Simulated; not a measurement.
# Cu(CNMe)(CN) (C3H3CuN2): geometry optimisation

Computed with an electronic-structure code. Level: RKS PBE0-D4/def2-SVP.

## 1. The starting structure

9 atoms, charge 0, spin multiplicity 1.

Atoms are counted from 1 here; the program's logs count them from 0.

Bond lengths: Cu1–C2 1.819 Å, Cu1–C8 1.872 Å, C2–N3 1.180 Å, N3–C4 1.410 Å, C4–H5 1.109 Å, C4–H6 1.109 Å, C4–H7 1.109 Å, C8–N9 1.178 Å. Angles: C2–Cu1–C8 179.7°, Cu1–C2–N3 179.6°, C2–N3–C4 179.8°, N3–C4–H5 110.1°, N3–C4–H6 110.1°, N3–C4–H7 110.1°, H5–C4–H6 108.8°, H5–C4–H7 108.8°, H6–C4–H7 108.9°, Cu1–C8–N9 179.8°.

Geometry (Å):

```csv
atom,x (Å),y (Å),z (Å)
Cu1,0.0096,0.0112,-2.0745
C2,0.0074,0.0095,-0.2559
N3,0.0002,0.0013,0.9237
C4,-0.0056,-0.0055,2.3337
H5,-1.0486,-0.0098,2.7102
H6,0.5114,0.8957,2.7211
H7,0.5155,-0.9081,2.7124
C8,0.0066,0.0061,-3.9462
N9,0.0036,-0.0006,-5.1244
```

## 2. Relaxation

Input file input.yaml:

```yaml
crystal:
  periodic: [false, false, false]
  atoms:
    - { symbol: Cu, position_ang: [0.00957, 0.011249, -2.074549] }
    - { symbol: C, position_ang: [0.007415, 0.009492, -0.255941] }
    - { symbol: "N", position_ang: [0.000244, 0.001302, 0.923656] }
    - { symbol: C, position_ang: [-0.005615, -0.005471, 2.333714] }
    - { symbol: H, position_ang: [-1.048601, -0.009792, 2.710187] }
    - { symbol: H, position_ang: [0.511374, 0.895731, 2.721145] }
    - { symbol: H, position_ang: [0.515464, -0.908052, 2.712387] }
    - { symbol: C, position_ang: [0.00655, 0.006119, -3.946169] }
    - { symbol: "N", position_ang: [0.0036, -0.000589, -5.12442] }
basis:
  gaussian: { orbitals: def2-SVP }
hamiltonian:
  xc: pbe0
  dispersion: d4
output:
  forces: true
relax:
  f_tol: 0.003
  max_steps: 120
```

Started as:

```bash
dft run input.yaml --threads 1 --pin off --max-ram 2560MiB --backend cpu --events-out ev --progress --plain --runs-dir out
```

What time and memory should one allow on 1 thread of Arm Neoverse V2, shared host?

About 49 s, with a peak of 0.29 GiB.
